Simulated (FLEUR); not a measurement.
CmAs under changes of volume

One of the cells (26.199 Å³/atom); the others are scaled copies at fixed shape and fractional positions:

```
Cm As
1.0
     0.00000    2.97004    2.97004
     2.97004    0.00000    2.97004
     2.97004    2.97004    0.00000
Cm As
1 1
Direct
  0.50000 0.50000 0.50000
  0.00000 0.00000 0.00000
```

* Program: FLEUR MaX-R8.1 (later development tree)
* Functional: PBE
* Potentials or basis: all-electron
* Basis: FLAPW
* Kmax: 4.34 1/bohr
* k mesh: 8 × 8 × 8
* Occupations: fermi-dirac, width 0.05 eV
* Spin: collinear spin, ferromagnetic start
* Starting moments: [7.001, 0.0] μB

```csv
volume (Å³/atom),energy over the lowest point (meV/atom),moment (μB per cell)
24.658,17.81,6.95
25.172,?,?
25.685,1.20,6.97
26.199,0.00,6.98
26.713,2.81,6.98
27.227,9.50,6.99
```

**Question.** What does the run at 25.172 Å³/atom give?

**Answer.** Energy over the lowest point 7.02 meV/atom; moment 6.96 μB per cell.

Worked out: A Birch-Murnaghan fit of order 3 (a polynomial in V^(-2/3)) to the other rows has its minimum at 26.09 Å³/atom with B0 = V·E''(V) = 67 GPa and B' = 3.8. It gives 7.01 meV/atom at 25.172 Å³/atom, against the run's 7.02. A straight line through the other rows of the moment, of slope 0.015 μB per Å³/atom, gives 6.96 μB, against the run's 6.96.

Energies are extrapolated to zero smearing.

Caveats: the magnetic or orbital state may not be the lowest.

Time and hardware: 6 timed runs behind this (PBE equation of state; inputs of 2 atoms) took 2.2 to 2.6 min of wall time each (median 2.4 min), on one thread of Arm Neoverse V1. Launch command: `inpgen -f crystal.txt -profile fastHighL; fleur_MPI`. The hosts were shared, so the times are rough.
